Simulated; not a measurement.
# La3In: response properties

Computed with an electronic-structure code (DFT PBE, scalar-relativistic, plane waves, PAW, unless a step's input says otherwise).

**1. The structure to begin with**

The structure is cubic, space group Pm-3m (No. 221). Conventional cell: a = 5.110 Å, b = 5.110 Å, c = 5.110 Å, α = 90.00°, β = 90.00°, γ = 90.00°. Around La (site symmetry 4/mmm) lie 8 La at 3.61 Å and 4 In at 3.61 Å. Around In (site symmetry m-3m) lie 12 La at 3.61 Å.

Coordinates:

```cif
data_structure
_symmetry_space_group_name_H-M 'P 1'
_symmetry_Int_Tables_number 1
_cell_length_a 5.1100
_cell_length_b 5.1100
_cell_length_c 5.1100
_cell_angle_alpha 90.000
_cell_angle_beta 90.000
_cell_angle_gamma 90.000
_cell_volume 133.43
loop_
_atom_site_label
_atom_site_type_symbol
_atom_site_fract_x
_atom_site_fract_y
_atom_site_fract_z
_atom_site_occupancy
La1 La 0.00000 0.50000 0.50000 1
La2 La 0.50000 0.00000 0.50000 1
La3 La 0.50000 0.50000 0.00000 1
In1 In 0.00000 0.00000 0.00000 1
```

Source of the structure: the Crystallography Open Database.

(A quick probe on a coarse mesh, which set the mesh and smearing, is not shown.)

**3. Full relaxation**

input.yaml

```yaml
crystal:
  lattice:
    - [5.11, 0.0, 0.0]
    - [0.0, 5.11, 0.0]
    - [0.0, 0.0, 5.11]
  atoms:
    - { symbol: La, position: [0.0, 0.5, 0.5] }
    - { symbol: La, position: [0.5, 0.0, 0.5] }
    - { symbol: La, position: [0.5, 0.5, 0.0] }
    - { symbol: In, position: [0.0, 0.0, 0.0] }
basis:
  ecutwfc: 240.0
kpoints:
  mp_grid: { grid: [8, 8, 8] }
hamiltonian:
  xc: pbe
scf:
  occupations: { method: gaussian, width: 0.1 }
output:
  forces: true
  stress: true
  eigenvalues: true
relax:
  adjacent_minimum: "off"
  f_tol: 0.005
  max_steps: 80
  cell: { stress_tol: 0.05 }
```

Started as:

```
$ dft run input.yaml --threads 1 --pin off --max-ram 2560MiB --backend cpu --events-out ev --progress --plain --runs-dir out
```

What time and memory should one allow on 1 thread of Intel Xeon Platinum 8375C at 2.90GHz (Ice Lake), shared host?

About 41 s, with a peak of 0.43 GiB.
